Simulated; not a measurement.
# GeH3O (charge -1): molecular dynamics, part 2 of 2

The plan is to follow the molecule's vibrations and see whether its bonds hold. The start is relaxed first. Runs: 250 steps of 0.5 fs under a Nosé-Hoover thermostat at 1500 K; 250 steps of 1 fs under a Nosé-Hoover thermostat at 1500 K. SMILES of the start: [O-][GeH3].

UHF/def2-SVP. Earlier steps stand in the parts before.

### 8 Run 2

250 steps of 1 fs under a Nosé-Hoover thermostat at 1500 K, starting from the last frame of an earlier run, with new velocities. H is given a mass of 3.016 u.

The input, input.yaml:

```yaml
crystal:
  periodic: [false, false, false]
  atoms:
    - { symbol: O, position_ang: [-1.551465, 0.370143, 0.739449] }
    - { symbol: Ge, position_ang: [-0.071045, 0.031312, 0.039876] }
    - { symbol: H, position_ang: [-0.518763, 0.17119, -1.566332] }
    - { symbol: H, position_ang: [0.546326, -1.410401, 0.649697] }
    - { symbol: H, position_ang: [1.171148, 1.255873, 0.21193] }
total_charge: -1
magnetization:
  spin_polarized: true
basis:
  gaussian: { orbitals: def2-SVP }
hamiltonian:
  xc: hf
md:
  timestep: 1.0
  n_steps: 250
  ensemble: nvt_nose_hoover
  temperature: 1500.0
  initial_velocities: maxwell_boltzmann
  seed: 160039
  nose_hoover: { tau: 300.0, chain_length: 1 }
  masses: [{ species: H, mass: 3.016 }]
```

On the command line:

```sh
dft run input.yaml --threads 1 --pin off --max-ram 2048MiB --backend cpu --events-out ev --progress --plain --runs-dir out
```

The log of the run (excerpt; [...] marks lines left out):

```text
Warning: RAYON_NUM_THREADS=1 ignored (pool sized by the plan → 1); use --threads N
[...]
Functional definition: HF
[...]
645 factors; integrals over basis functions are off by at most 2.0e-4 eV
[...]
mean field -58547.77543661 eV, -2151.5910621878 hartree, gradient 1.2e-5 eV, S^2 0.000000; 0 other end points of the search recorded, 0 dependent functions left out
[...]
reference -58547.77543661 eV, -2151.5910621878 hartree; 22, 22 occupied and 39, 39 virtual orbitals, 645 factors
md step     0: t =     0.00 fs  T =  1500.0 K  F+E_penalty+E_count = -58547.77543661 eV  E_kin = 0.581670 eV  conserved = -58547.19376661 eV  (42 SCF iters)
[...]
md step    18: t =    18.00 fs  T =  1403.5 K  F+E_penalty+E_count = -58547.74045007 eV  E_kin = 0.544234 eV  conserved = -58547.19539203 eV  (42 SCF iters)
[...]
md step    36: t =    36.00 fs  T =  2763.3 K  F+E_penalty+E_count = -58548.27041066 eV  E_kin = 1.071544 eV  conserved = -58547.19679423 eV  (27 SCF iters)
[...]
md step    54: t =    54.00 fs  T =   944.1 K  F+E_penalty+E_count = -58547.56428447 eV  E_kin = 0.366106 eV  conserved = -58547.19384868 eV  (41 SCF iters)
[...]
md step    72: t =    72.00 fs  T =  1831.9 K  F+E_penalty+E_count = -58547.91188808 eV  E_kin = 0.710367 eV  conserved = -58547.19401592 eV  (28 SCF iters)
md step    73: t =    73.00 fs  T =  1610.5 K  F+E_penalty+E_count = -58547.82600837 eV  E_kin = 0.624523 eV  conserved = -58547.19376144 eV  (28 SCF iters)
md step    74: t =    74.00 fs  T =  1441.1 K  F+E_penalty+E_count = -58547.76076780 eV  E_kin = 0.558834 eV  conserved = -58547.19401581 eV  (28 SCF iters)
```

### 9 The log goes on: dynamics from the last frame of an earlier run

The log, continued (excerpt; [...] marks lines left out):

```text
md step    75: t =    75.00 fs  T =  1314.7 K  F+E_penalty+E_count = -58547.71241450 eV  E_kin = 0.509800 eV  conserved = -58547.19452127 eV  (28 SCF iters)
[...]
md step    99: t =    99.00 fs  T =  2074.3 K  F+E_penalty+E_count = -58548.01304061 eV  E_kin = 0.804366 eV  conserved = -58547.19547823 eV  (41 SCF iters)
[...]
md step   123: t =   123.00 fs  T =  2707.6 K  F+E_penalty+E_count = -58548.26414164 eV  E_kin = 1.049965 eV  conserved = -58547.19588740 eV  (28 SCF iters)
[...]
md step   147: t =   147.00 fs  T =  2324.3 K  F+E_penalty+E_count = -58548.12203036 eV  E_kin = 0.901329 eV  conserved = -58547.19590490 eV  (28 SCF iters)
[...]
md step   169: t =   169.00 fs  T =   685.6 K  F+E_penalty+E_count = -58547.49214554 eV  E_kin = 0.265863 eV  conserved = -58547.19351840 eV  (44 SCF iters)
md step   170: t =   170.00 fs  T =   771.8 K  F+E_penalty+E_count = -58547.52573194 eV  E_kin = 0.299291 eV  conserved = -58547.19353239 eV  (43 SCF iters)
```

### 10 More of the same log: dynamics from the last frame of an earlier run

The log, continued (excerpt; [...] marks lines left out):

```text
md step   171: t =   171.00 fs  T =   909.8 K  F+E_penalty+E_count = -58547.57947667 eV  E_kin = 0.352816 eV  conserved = -58547.19358958 eV  (43 SCF iters)
[...]
md step   191: t =   191.00 fs  T =  1162.7 K  F+E_penalty+E_count = -58547.68652266 eV  E_kin = 0.450885 eV  conserved = -58547.19404035 eV  (48 SCF iters)
[...]
md step   211: t =   211.00 fs  T =  2294.1 K  F+E_penalty+E_count = -58548.13544941 eV  E_kin = 0.889615 eV  conserved = -58547.19654325 eV  (43 SCF iters)
[...]
md step   231: t =   231.00 fs  T =  1982.8 K  F+E_penalty+E_count = -58548.02135145 eV  E_kin = 0.768874 eV  conserved = -58547.19600146 eV  (40 SCF iters)
[...]
md step   249: t =   249.00 fs  T =  1047.5 K  F+E_penalty+E_count = -58547.66622932 eV  E_kin = 0.406219 eV  conserved = -58547.19417127 eV  (43 SCF iters)
[...]
md step   250: t =   250.00 fs  T =   970.8 K  F+E_penalty+E_count = -58547.63682892 eV  E_kin = 0.376472 eV  conserved = -58547.19422865 eV  (44 SCF iters)
Total energy: -58547.63682892 eV, -2151.5859684493 hartree
Atom 0 at    -1.490829     0.444137     0.913822 Å, force     0.731347    -0.970779    -0.695654 eV/Å
Atom 1 at    -0.112835     0.034211     0.038785 Å, force     1.131363     0.173749    -2.014362 eV/Å
Atom 2 at     0.081179    -0.572528    -1.678189 Å, force    -1.244242     1.145280     1.190794 eV/Å
Atom 3 at     0.922492    -1.175596     0.147688 Å, force    -0.383140     0.129503     1.479989 eV/Å
Atom 4 at     0.879742     1.302468    -0.072925 Å, force    -0.235328    -0.477752     0.039234 eV/Å
Dipole moment:     0.388325    -0.116411    -0.008342 e Å
```

Wall time 3.8 min (1 thread of Arm Neoverse V1, shared host); peak memory 0.23 GiB.

### 11 Frames and traces

One step in 13; energies are changes from step 0:

```
time (fs)  T (K)  potential energy change (meV/atom)  conserved energy change (meV/atom)
      0.0   1500                                 0.0                                0.00
     13.0   1691                               -14.9                               -0.05
     26.0   1287                                16.3                               -0.02
     39.0   2372                               -68.6                               -0.46
     52.0    955                                41.3                               -0.10
     65.0   2838                              -105.4                               -0.56
     78.0   1019                                35.3                               -0.21
     91.0   2483                               -78.7                               -0.37
    104.0    894                                44.2                                0.09
    117.0   1836                               -29.5                               -0.21
    130.0   1873                               -33.6                               -0.33
    143.0   1463                                -2.1                               -0.19
    156.0   2242                               -63.6                               -0.28
    169.0    686                                56.7                                0.05
    182.0   2498                               -85.2                               -0.36
    195.0    965                                32.9                                0.00
    208.0   2232                               -66.6                               -0.33
    221.0    867                                38.4                               -0.02
    234.0   2132                               -61.0                               -0.34
    247.0   1283                                 3.7                               -0.10
    250.0    971                                27.7                               -0.09
```

time (fs), T (K) and a bar:
```
      0.0       1500 #########
     11.0       2063 ##################
     22.0       1228 #####
     33.0       2495 #########################
     43.0       1427 ########
     54.0        944 #
     65.0       2838 ##############################
     76.0       1212 #####
     87.0       1659 ############
     98.0       2322 ######################
    109.0        889 
    120.0       2230 #####################
    130.0       1873 ###############
    141.0        995 ##
    152.0       2509 #########################
    163.0       1181 ####
    174.0       1586 ###########
    185.0       2163 ####################
    196.0       1023 ##
    207.0       2145 ###################
    217.0       1292 ######
    228.0       1513 ##########
    239.0       2189 ####################
    250.0        971 #
```

Maxima of the velocity power spectrum (cm⁻¹, relative height; resolution about 270 cm⁻¹): 570 (100).

### 12 Positions and forces

Positions (Å) and forces (eV/Å):

```xyz
5
time_fs=31.0 T=2107 dE=-0.2380
O    -1.550    0.472    0.843    1.669   -0.986   -1.234
Ge   -0.111    0.027    0.030    1.594    0.605    0.215
H     0.078   -0.206   -1.603   -0.798    0.488    0.844
H     0.862   -1.322    0.295   -1.198    0.606    0.437
H     1.203    1.115    0.286   -1.267   -0.712   -0.261
5
time_fs=62.0 T=2258 dE=-0.3001
O    -1.541    0.399    0.839    1.702    0.279   -0.874
Ge   -0.075    0.038    0.020   -2.030    0.817    1.313
H    -0.353   -0.023   -1.569    0.668   -0.295    0.462
H     0.330   -1.360    0.684    0.754    0.241   -0.835
H     1.274    1.095    0.120   -1.094   -1.042   -0.066
5
time_fs=94.0 T=2752 dE=-0.4991
O    -1.506    0.553    0.828    1.320   -1.190   -0.458
Ge   -0.100    0.000    0.033   -0.720    2.642   -0.002
H    -0.308   -0.118   -1.555    0.179   -0.226    0.349
H     0.828   -1.177    0.388   -0.278   -0.918    0.342
H     1.131    1.093    0.150   -0.501   -0.308   -0.230
5
time_fs=125.0 T=2862 dE=-0.5507
O    -1.461    0.425    0.903   -0.096    0.609   -0.443
Ge   -0.104    0.045    0.019    0.571   -0.203   -0.419
H    -0.108   -0.374   -1.559   -0.432    0.479    0.397
H     0.429   -1.310    0.533    0.737   -0.417    0.229
H     1.192    1.076   -0.047   -0.779   -0.468    0.236
5
time_fs=156.0 T=2242 dE=-0.3182
O    -1.442    0.464    0.824   -1.500    0.483    1.468
Ge   -0.098    0.018    0.031    0.345    1.591   -1.967
H    -0.620   -0.123   -1.563    1.198   -0.398    0.828
H     0.721   -1.101    0.610    0.470   -1.462    0.008
H     1.160    1.078    0.021   -0.512   -0.214   -0.337
5
time_fs=188.0 T=1652 dE=-0.1006
O    -1.421    0.445    0.907   -1.891    0.342    0.748
Ge   -0.125    0.043    0.034    3.608   -1.312   -3.035
H     0.063   -0.549   -1.652   -1.139    1.085    1.091
H     0.709   -1.289    0.295   -0.121    0.211    0.991
H     1.032    1.173   -0.097   -0.457   -0.326    0.205
5
time_fs=219.0 T=1011 dE=0.1366
O    -1.452    0.341    0.861   -1.122    0.882    0.953
Ge   -0.085    0.042    0.018   -0.708    0.341   -0.928
H    -0.771   -0.119   -1.631    1.786   -0.347    1.348
H     0.636   -1.070    0.869    0.528   -0.628   -1.008
H     1.143    1.101   -0.058   -0.484   -0.247   -0.366
5
time_fs=250.0 T=971 dE=0.1386
O    -1.491    0.444    0.914    0.731   -0.971   -0.696
Ge   -0.113    0.034    0.039    1.131    0.174   -2.014
H     0.081   -0.573   -1.678   -1.244    1.145    1.191
H     0.922   -1.176    0.148   -0.383    0.130    1.480
H     0.880    1.302   -0.073   -0.235   -0.478    0.039
```

On run 2: Against a set 1500 K the second half averages 1659 K with a spread of 629 K. The conserved energy strays from its start by at most 0.68 meV/atom, 0.5 % of the mean kinetic energy, so a step of 1 fs is short enough over this time. The bonding pattern survives the run.

### 13 Outcome

This closing draws on all 2 parts.

| quantity | value |
| --- | --- |
| relaxation of the start | 3 moves, 0.071 eV lower |
| run 1: length | 250 steps of 0.5 fs |
| run 1: temperature, first and last step | 1500 and 2507 K |
| run 1: temperature, second half | mean 1623 K, from 418 to 2877 K |
| run 1: potential energy, second half | +122 meV/atom from this run's first step |
| run 1: largest change of the conserved energy | 0.67 meV/atom |
| run 1: bonds formed or broken | 0 |
| run 2: length | 250 steps of 1 fs |
| run 2: temperature, first and last step | 1500 and 971 K |
| run 2: temperature, second half | mean 1659 K, from 378 to 2862 K |
| run 2: potential energy, second half | -21 meV/atom from this run's first step |
| run 2: largest change of the conserved energy | 0.68 meV/atom |
| run 2: bonds formed or broken | 0 |

Mean temperatures of the second halves: 1623 K, 1659 K. No bond formed or broke in any run. Averages from a run of 250 fs with 5 atoms are rough.
